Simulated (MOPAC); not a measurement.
# PM6-D3 run of CH7ClSSi2 (SMILES C[SiH2]S[SiH2]Cl)

Wanted: a structure relaxation of CH7ClSSi2. 

Program for the calculation: MOPAC 23.2.5.

7 further runs of the same task are left out: 7 set aside as unsound or not needed.

### Step 1. Starting point

CH7ClSSi2 has 12 atoms, charge 0, and is taken as a singlet. As SMILES, `C[SiH2]S[SiH2]Cl`. All atoms were displaced at random from a relaxed shape. The run starts from this shape.

Bond lengths: C1–Si2 1.870 Å, Si2–S3 2.142 Å, S3–Si4 2.093 Å, Si4–Cl5 2.056 Å, C1–H6 1.073 Å, C1–H7 1.097 Å, C1–H8 1.087 Å, Si2–H9 1.469 Å, Si2–H10 1.486 Å, Si4–H11 1.490 Å, Si4–H12 1.486 Å. Some angles: C1–Si2–S3 110.9°, Si2–S3–Si4 95.0°, S3–Si4–Cl5 108.9°, C1–Si2–H9 111.4°, C1–Si2–H10 110.3°, S3–Si2–H9 107.9°, S3–Si2–H10 107.2°, Si2–C1–H6 110.7°, Si2–C1–H7 110.3°, Si2–C1–H8 111.6°.

### Step 2. A geometry optimisation at PM6-D3

run.mop reads:

```
PM6-D3 CHARGE=0 CYCLES=300 GRADIENTS GNORM=0.02 DISP BONDS AUX(PRECISION=6) THREADS=1
job CH7ClSSi2

C -1.990613 1 -0.392462 1 0.210203 1
Si -0.369266 1 -1.036253 1 -0.462515 1
S 1.204575 1 -0.791961 1 0.969558 1
Si 1.868775 1 1.038199 1 0.201203 1
Cl 3.100100 1 1.933393 1 1.583050 1
H -2.263318 1 -0.916299 1 1.106411 1
H -2.787463 1 -0.514916 1 -0.533413 1
H -1.932337 1 0.666434 1 0.447174 1
H -0.458000 1 -2.464177 1 -0.797187 1
H 0.021861 1 -0.277209 1 -1.678550 1
H 2.662991 1 0.886496 1 -1.050843 1
H 0.747695 1 1.985008 1 -0.034168 1
```

Launch:

```bash
$ mopac run.mop
```

run.out:

```text
MOPAC v23.2.5
PM6-D3 CALCULATION RESULTS

 *  PM6-D3     - CORRECT DISPERSION USING D3 METHOD
 *
 *
 *
 *                 CHARGE ON SYSTEM = 0
 *
 *
 *
 *  THREADS=1  - MULTI-THREADING NOT USED
 *  CYCLES=    - DO A MAXIMUM OF 300 STEPS
 *  GNORM      - EXIT WHEN GRADIENT NORM DROPS BELOW 0.020
 *  AUX        - OUTPUT AUXILIARY INFORMATION
 *  GRADIENTS  - ALL GRADIENTS TO BE PRINTED
 *  DISP       - PRINT DISPERSION AND HYDROGEN BOND ENERGIES
 *  BONDS      - FINAL BOND-ORDER MATRIX TO BE PRINTED
PM6-D3 CHARGE=0 CYCLES=300 GRADIENTS GNORM=0.02 DISP BONDS AUX(PRECISION=6) THREADS=1
 job CH7ClSSi2

   ATOM   CHEMICAL          X               Y               Z
  NUMBER   SYMBOL      (ANGSTROMS)     (ANGSTROMS)     (ANGSTROMS)

     1       C         -1.99061300  *  -0.39246200  *   0.21020300  *
     2      Si         -0.36926600  *  -1.03625300  *  -0.46251500  *
     3       S          1.20457500  *  -0.79196100  *   0.96955800  *
     4      Si          1.86877500  *   1.03819900  *   0.20120300  *
     5      Cl          3.10010000  *   1.93339300  *   1.58305000  *
     6       H         -2.26331800  *  -0.91629900  *   1.10641100  *
     7       H         -2.78746300  *  -0.51491600  *  -0.53341300  *
     8       H         -1.93233700  *   0.66643400  *   0.44717400  *
     9       H         -0.45800000  *  -2.46417700  *  -0.79718700  *
    10       H          0.02186100  *  -0.27720900  *  -1.67855000  *
    11       H          2.66299100  *   0.88649600  *  -1.05084300  *
    12       H          0.74769500  *   1.98500800  *  -0.03416800  *

          CARTESIAN COORDINATES

    NO.       ATOM           X           Y           Z

     1         C         -1.9906     -0.3925      0.2102
     2        Si         -0.3693     -1.0363     -0.4625
     3         S          1.2046     -0.7920      0.9696
     4        Si          1.8688      1.0382      0.2012
     5        Cl          3.1001      1.9334      1.5831
     6         H         -2.2633     -0.9163      1.1064
     7         H         -2.7875     -0.5149     -0.5334
     8         H         -1.9323      0.6664      0.4472
     9         H         -0.4580     -2.4642     -0.7972
    10         H          0.0219     -0.2772     -1.6785
    11         H          2.6630      0.8865     -1.0508
    12         H          0.7477      1.9850     -0.0342

           Empirical Formula: C H7 Si2 S Cl  =    12 atoms

      MOLECULAR POINT GROUP   :   C1

      RHF CALCULATION, NO. OF DOUBLY OCCUPIED LEVELS = 16

          Geometry optimization using EF

          DIAGONAL MATRIX USED AS START HESSIAN

 CYCLE:     1 TIME:   0.012 TIME LEFT:  2.00D  GRAD.:    45.986 HEAT: -74.70528
 CYCLE:     2 TIME:   0.016 TIME LEFT:  2.00D  GRAD.:    30.923 HEAT: -75.30708
 CYCLE:     3 TIME:   0.004 TIME LEFT:  2.00D  GRAD.:    29.668 HEAT: -75.44207
 CYCLE:     4 TIME:   0.008 TIME LEFT:  2.00D  GRAD.:    27.275 HEAT: -75.61008
 CYCLE:     5 TIME:   0.008 TIME LEFT:  2.00D  GRAD.:    15.088 HEAT: -75.92313
 CYCLE:     6 TIME:   0.004 TIME LEFT:  2.00D  GRAD.:    11.976 HEAT: -76.04412
 CYCLE:     7 TIME:   0.008 TIME LEFT:  2.00D  GRAD.:    11.385 HEAT: -76.17639
 CYCLE:     8 TIME:   0.004 TIME LEFT:  2.00D  GRAD.:    10.967 HEAT: -76.35513
 CYCLE:     9 TIME:   0.008 TIME LEFT:  2.00D  GRAD.:     8.772 HEAT: -76.55639
 CYCLE:    10 TIME:   0.008 TIME LEFT:  2.00D  GRAD.:     7.426 HEAT: -76.72725
[... 140 lines of further cycles ...]
 CYCLE:   151 TIME:   0.004 TIME LEFT:  2.00D  GRAD.:     0.036 HEAT: -81.46629
 CYCLE:   152 TIME:   0.008 TIME LEFT:  2.00D  GRAD.:     0.257 HEAT: -81.46616
 CYCLE:   153 TIME:   0.008 TIME LEFT:  2.00D  GRAD.:     0.038 HEAT: -81.46636
 CYCLE:   154 TIME:   0.004 TIME LEFT:  2.00D  GRAD.:     0.038 HEAT: -81.46633
 CYCLE:   155 TIME:   0.008 TIME LEFT:  2.00D  GRAD.:     0.037 HEAT: -81.46632
 CYCLE:   156 TIME:   0.008 TIME LEFT:  2.00D  GRAD.:     0.034 HEAT: -81.46633
 CYCLE:   157 TIME:   0.004 TIME LEFT:  2.00D  GRAD.:     0.034 HEAT: -81.46634
 CYCLE:   158 TIME:   0.008 TIME LEFT:  2.00D  GRAD.:     0.035 HEAT: -81.46633
 CYCLE:   159 TIME:   0.004 TIME LEFT:  2.00D  GRAD.:     0.033 HEAT: -81.46633
 CYCLE:   160 TIME:   0.008 TIME LEFT:  2.00D  GRAD.:     0.038 HEAT: -81.46635

 HEAT OF FORMATION IS ESSENTIALLY STATIONARY

 -------------------------------------------------------------------------------
 PM6-D3 CHARGE=0 CYCLES=300 GRADIENTS GNORM=0.02 DISP BONDS AUX(PRECISION=6) THREADS=1
 job CH7ClSSi2

     GEOMETRY OPTIMISED USING EIGENVECTOR FOLLOWING (EF).
     SCF FIELD WAS ACHIEVED

                              PM6-D3 CALCULATION

          FINAL HEAT OF FORMATION =        -81.46635 KCAL/MOL =    -340.85520 KJ/MOL

          TOTAL ENERGY            =     -18346.43353 KCAL/MOL = ELECTRONIC ENERGY + CORE-CORE REPULSION
          ENERGY OF ATOMS         =      18268.61619 KCAL/MOL
                              SUM =        -77.81735 KCAL/MOL
          DISPERSION ENERGY       =         -3.61435 KCAL/MOL
          H-BOND ENERGY           =         -0.03465 KCAL/MOL
                              SUM =        -81.46635 KCAL/MOL = FINAL HEAT OF FORMATION

          TOTAL ENERGY            =       -795.57666 EV
          ELECTRONIC ENERGY       =      -2701.36721 EV
          CORE-CORE REPULSION     =       1905.79055 EV
          COSMO AREA              =        166.13 SQUARE ANGSTROMS
          COSMO VOLUME            =        173.69 CUBIC ANGSTROMS

          GRADIENT NORM           =          0.03846          =       0.01110 PER ATOM
          IONIZATION POTENTIAL    =          9.350643 EV
          HOMO LUMO ENERGIES (EV) =         -9.351 -0.568
          NO. OF FILLED LEVELS    =         16
          MOLECULAR WEIGHT        =        142.7503         POINT GROUP:  C1

          MOLECULAR DIMENSIONS (Angstroms)

            Atom       Atom       Distance
            H    11    H     7     6.28742
            H    10   Cl     5     4.67999
            H     9    H    12     4.00029

          SCF CALCULATIONS        =        179

          WALL-CLOCK TIME         =      1.188 SECONDS
          COMPUTATION TIME        =      1.173 SECONDS

       FINAL  POINT  AND  DERIVATIVES

   PARAMETER     ATOM    TYPE            VALUE        GRADIENT
      1          1  C    CARTESIAN X    -1.401073     -0.000157  KCAL/ANGSTROM
      2          1  C    CARTESIAN Y     0.172374     -0.004184  KCAL/ANGSTROM
      3          1  C    CARTESIAN Z     0.586224      0.004026  KCAL/ANGSTROM
      4          2 Si    CARTESIAN X    -0.475741      0.005224  KCAL/ANGSTROM
      5          2 Si    CARTESIAN Y    -1.275646     -0.005076  KCAL/ANGSTROM
      6          2 Si    CARTESIAN Z    -0.088384     -0.004084  KCAL/ANGSTROM
      7          3  S    CARTESIAN X     1.568348     -0.001776  KCAL/ANGSTROM
      8          3  S    CARTESIAN Y    -0.816536      0.010649  KCAL/ANGSTROM
      9          3  S    CARTESIAN Z    -0.576863     -0.015368  KCAL/ANGSTROM
     10          4 Si    CARTESIAN X     2.230639     -0.001880  KCAL/ANGSTROM
     11          4 Si    CARTESIAN Y     1.067377      0.000388  KCAL/ANGSTROM
     12          4 Si    CARTESIAN Z     0.086202     -0.000929  KCAL/ANGSTROM
     13          5 Cl    CARTESIAN X     1.673827      0.006696  KCAL/ANGSTROM
     14          5 Cl    CARTESIAN Y     1.631332     -0.015029  KCAL/ANGSTROM
     15          5 Cl    CARTESIAN Z     2.001202      0.013446  KCAL/ANGSTROM
     16          6  H    CARTESIAN X    -0.970223     -0.002242  KCAL/ANGSTROM
     17          6  H    CARTESIAN Y     0.563775      0.007478  KCAL/ANGSTROM
     18          6  H    CARTESIAN Z     1.525553     -0.001006  KCAL/ANGSTROM
     19          7  H    CARTESIAN X    -2.443714     -0.007141  KCAL/ANGSTROM
     20          7  H    CARTESIAN Y    -0.118750     -0.001348  KCAL/ANGSTROM
     21          7  H    CARTESIAN Z     0.814329     -0.001926  KCAL/ANGSTROM
     22          8  H    CARTESIAN X    -1.454516     -0.003257  KCAL/ANGSTROM
     23          8  H    CARTESIAN Y     1.024355      0.004272  KCAL/ANGSTROM
     24          8  H    CARTESIAN Z    -0.111242     -0.010155  KCAL/ANGSTROM
     25          9  H    CARTESIAN X    -0.440793      0.007197  KCAL/ANGSTROM
     26          9  H    CARTESIAN Y    -2.375180      0.005368  KCAL/ANGSTROM
     27          9  H    CARTESIAN Z     0.889575      0.010384  KCAL/ANGSTROM
     28         10  H    CARTESIAN X    -1.082453     -0.003207  KCAL/ANGSTROM
     29         10  H    CARTESIAN Y    -1.763258     -0.008871  KCAL/ANGSTROM
     30         10  H    CARTESIAN Z    -1.338343      0.001313  KCAL/ANGSTROM
     31         11  H    CARTESIAN X     3.694525     -0.001224  KCAL/ANGSTROM
     32         11  H    CARTESIAN Y     1.007937      0.001990  KCAL/ANGSTROM
     33         11  H    CARTESIAN Z     0.049958      0.002354  KCAL/ANGSTROM
     34         12  H    CARTESIAN X     1.712682      0.001767  KCAL/ANGSTROM
     35         12  H    CARTESIAN Y     2.116374      0.004363  KCAL/ANGSTROM
     36         12  H    CARTESIAN Z    -0.794690      0.001944  KCAL/ANGSTROM

   ATOM   CHEMICAL          X               Y               Z
  NUMBER   SYMBOL      (ANGSTROMS)     (ANGSTROMS)     (ANGSTROMS)

     1       C         -1.40107296  *   0.17237353  *   0.58622444  *
     2      Si         -0.47574137  *  -1.27564641  *  -0.08838419  *
     3       S          1.56834791  *  -0.81653612  *  -0.57686276  *
     4      Si          2.23063940  *   1.06737672  *   0.08620243  *
     5      Cl          1.67382703  *   1.63133243  *   2.00120219  *
     6       H         -0.97022332  *   0.56377508  *   1.52555309  *
     7       H         -2.44371441  *  -0.11874955  *   0.81432940  *
     8       H         -1.45451579  *   1.02435548  *  -0.11124247  *
     9       H         -0.44079341  *  -2.37517994  *   0.88957504  *
    10       H         -1.08245282  *  -1.76325830  *  -1.33834267  *
    11       H          3.69452533  *   1.00793668  *   0.04995820  *
    12       H          1.71268243  *   2.11637411  *  -0.79468980  *

                             CARTESIAN COORDINATES

   1    C       -1.401072959     0.172373530     0.586224436
   2   Si       -0.475741366    -1.275646410    -0.088384186
   3    S        1.568347907    -0.816536117    -0.576862764
   4   Si        2.230639402     1.067376719     0.086202428
   5   Cl        1.673827034     1.631332431     2.001202194
   6    H       -0.970223317     0.563775077     1.525553095
   7    H       -2.443714407    -0.118749550     0.814329402
   8    H       -1.454515787     1.024355479    -0.111242468
   9    H       -0.440793411    -2.375179940     0.889575037
  10    H       -1.082452821    -1.763258301    -1.338342669
  11    H        3.694525329     1.007936677     0.049958201
  12    H        1.712682426     2.116374108    -0.794689798

           Empirical Formula: C H7 Si2 S Cl  =    12 atoms

      MOLECULAR POINT GROUP   :   C1

                  EIGENVALUES
 -30.13408 -26.39152 -25.04840 -18.45644 -17.02933 -14.13891 -14.09751 -12.96588
 -12.70146 -12.04641 -11.54593 -11.39268 -11.05623 -10.79692  -9.72352  -9.35064
  -0.56763  -0.53462   0.13763   0.20711   0.45719   0.69435   0.84405   0.98135
   1.05362   1.17331   1.36995   1.51612   1.70624   1.84439   1.96154   2.02841
   2.21489   2.66183   3.63428   4.17706   4.41854   4.53244   4.59222   5.58026
   5.66515   6.81767  89.67459  89.78351  89.82050  90.21014  90.21603

              NET ATOMIC CHARGES AND DIPOLE CONTRIBUTIONS

  ATOM NO.   TYPE          CHARGE      No. of ELECS.   s-Pop       p-Pop       d-Pop
    1          C          -0.784362        4.7844     1.08457     3.69979
    2         Si           0.481952        3.5180     1.16812     1.68461     0.66531
    3          S          -0.572655        6.5727     1.87984     4.62480     0.06801
    4         Si           0.478454        3.5215     1.16548     1.60907     0.74700
    5         Cl          -0.249343        7.2493     1.99389     5.25336     0.00210
    6          H           0.206770        0.7932     0.79323
    7          H           0.200349        0.7997     0.79965
    8          H           0.200193        0.7998     0.79981
    9          H           0.015957        0.9840     0.98404
   10          H           0.015620        0.9844     0.98438
   11          H           0.007836        0.9922     0.99216
   12          H          -0.000772        1.0008     1.00077
 DIPOLE           X         Y         Z       TOTAL
 POINT-CHG.    -1.711     0.289    -0.861     1.937
 HYBRID        -0.105     0.026     0.475     0.488
 SUM           -1.816     0.316    -0.385     1.883

          ATOMIC ORBITAL ELECTRON POPULATIONS

     Atom    s        px        py        pz      x^2-y^2     xz        z^2       yz        xy
    1  C   1.08457   1.22152   1.26002   1.21825
    2 Si   1.16812   0.40836   0.58676   0.68949   0.12465   0.11813   0.08671   0.22458   0.11124
    3  S   1.87984   1.43835   1.48769   1.69876   0.02584   0.00727   0.01301   0.01814   0.00376
    4 Si   1.16548   0.65013   0.49096   0.46798   0.21913   0.07900   0.15137   0.21566   0.08184
    5 Cl   1.99389   1.87046   1.85261   1.53029   0.00016   0.00046   0.00091   0.00045   0.00012
    6  H   0.79323
    7  H   0.79965
    8  H   0.79981
    9  H   0.98404
   10  H   0.98438
   11  H   0.99216
   12  H   1.00077

          BONDING CONTRIBUTION OF EACH M.O.

  0.6356  0.1098  2.0767  1.5849  1.6260  1.9142  1.9563  1.6076  1.3395  0.8719
  1.8730  1.6398  1.2479  1.6689  1.1392  0.9008 -1.1188 -0.8930 -0.5682 -0.3839
 -0.1748 -0.2535 -0.4235 -0.2052 -0.3804 -0.2631 -0.3479 -0.1801 -0.2321 -0.3725
 -0.3306 -0.4972 -0.3295 -1.1040 -1.4382 -1.7450 -1.6954 -1.8187 -1.8138 -1.8874
 -1.8927 -1.8360 -0.0039 -0.0010 -0.0010 -0.0001 -0.0005

            (VALENCIES)   BOND ORDERS

     1  C     (3.813)     2 Si 0.997     8  H 0.927     6  H 0.922     7  H 0.916     3  S 0.023     9  H 0.013
                         10  H 0.012

     2 Si     (4.013)     1  C 0.997     9  H 0.960    10  H 0.960     3  S 0.932     4 Si 0.062     7  H 0.037
                          6  H 0.027     8  H 0.027

     3  S     (2.122)     4 Si 1.075     2 Si 0.932     5 Cl 0.034     1  C 0.023    12  H 0.018    11  H 0.014
                          9  H 0.012    10  H 0.011

     4 Si     (4.179)     5 Cl 1.123     3  S 1.075    11  H 0.953    12  H 0.953     2 Si 0.062

     5 Cl     (1.189)     4 Si 1.123     3  S 0.034    12  H 0.015    11  H 0.014

     6  H     (0.957)     1  C 0.922     2 Si 0.027

     7  H     (0.960)     1  C 0.916     2 Si 0.037

     8  H     (0.960)     1  C 0.927     2 Si 0.027

     9  H     (1.000)     2 Si 0.960     1  C 0.013     3  S 0.012

    10  H     (1.000)     2 Si 0.960     1  C 0.012     3  S 0.011

    11  H     (1.000)     4 Si 0.953     5 Cl 0.014     3  S 0.014    12  H 0.012

    12  H     (1.000)     4 Si 0.953     3  S 0.018     5 Cl 0.015    11  H 0.012

 *                    *
 * JOB ENDED NORMALLY *
 *                    *

 TOTAL JOB TIME:             1.19 SECONDS

 == MOPAC DONE ==
```

It took 1.4 s on 1 thread of Arm Neoverse V1, shared host.

Step by step:

```
step  energy from the first frame kept (eV)  largest force (eV/Å)
   0                                 0.0000                1.1728
   7                                -0.0715                0.2185
  14                                -0.1095                0.1508
  21                                -0.1493                0.0742
  28                                -0.1533                0.0383
  35                                -0.1572                0.0668
  42                                -0.1697                0.0826
  49                                -0.1838                0.1884
  56                                -0.2065                0.1512
  63                                -0.2381                0.1228
  70                                -0.2790                0.2111
  77                                -0.2860                0.0942
  84                                -0.2922                0.0258
  91                                -0.2927                0.0098
  98                                -0.2927                0.0061
 105                                -0.2929                0.0079
 112                                -0.2930                0.0025
 119                                -0.2929                0.0209
 126                                -0.2931                0.0050
 133                                -0.2931                0.0009
 140                                -0.2931                0.0013
 147                                -0.2932                0.0010
 154                                -0.2932                0.0009
 159                                -0.2932                0.0009
```

After the run. Bond lengths: C1–Si2 1.846 Å, Si2–S3 2.151 Å, S3–Si4 2.104 Å, Si4–Cl5 2.073 Å, C1–H6 1.105 Å, C1–H7 1.106 Å, C1–H8 1.102 Å, Si2–H9 1.472 Å, Si2–H10 1.473 Å, Si4–H11 1.466 Å, Si4–H12 1.464 Å. Some angles: C1–Si2–S3 113.1°, Si2–S3–Si4 114.7°, S3–Si4–Cl5 116.8°, C1–Si2–H9 110.8°, C1–Si2–H10 111.3°, S3–Si2–H9 106.7°, S3–Si2–H10 105.6°, Si2–C1–H6 113.1°, Si2–C1–H7 110.0°, Si2–C1–H8 113.5°.

### Step 3. Outcome

At PM6-D3:

| quantity | value |
| --- | --- |
| total energy at the end | -29.23690 Eh |
| dipole moment | 1.88 D |
| HOMO energy | -9.35 eV |
| LUMO energy | -0.57 eV |
| HOMO–LUMO gap | 8.78 eV |
| dispersion energy | -15.12 kJ/mol |
| heat of formation | -81.5 kcal/mol |

**Reading.** At the final geometry: Bond lengths: C1–Si2 1.846 Å, Si2–S3 2.151 Å, S3–Si4 2.104 Å, Si4–Cl5 2.073 Å, C1–H6 1.105 Å, C1–H7 1.106 Å, C1–H8 1.102 Å, Si2–H9 1.472 Å, Si2–H10 1.473 Å, Si4–H11 1.466 Å, Si4–H12 1.464 Å. Some angles: C1–Si2–S3 113.1°, Si2–S3–Si4 114.7°, S3–Si4–Cl5 116.8°, C1–Si2–H9 110.8°, C1–Si2–H10 111.3°, S3–Si2–H9 106.7°, S3–Si2–H10 105.6°, Si2–C1–H6 113.1°, Si2–C1–H7 110.0°, Si2–C1–H8 113.5°. The optimisation took 159 steps and changed the energy by -0.293 eV.
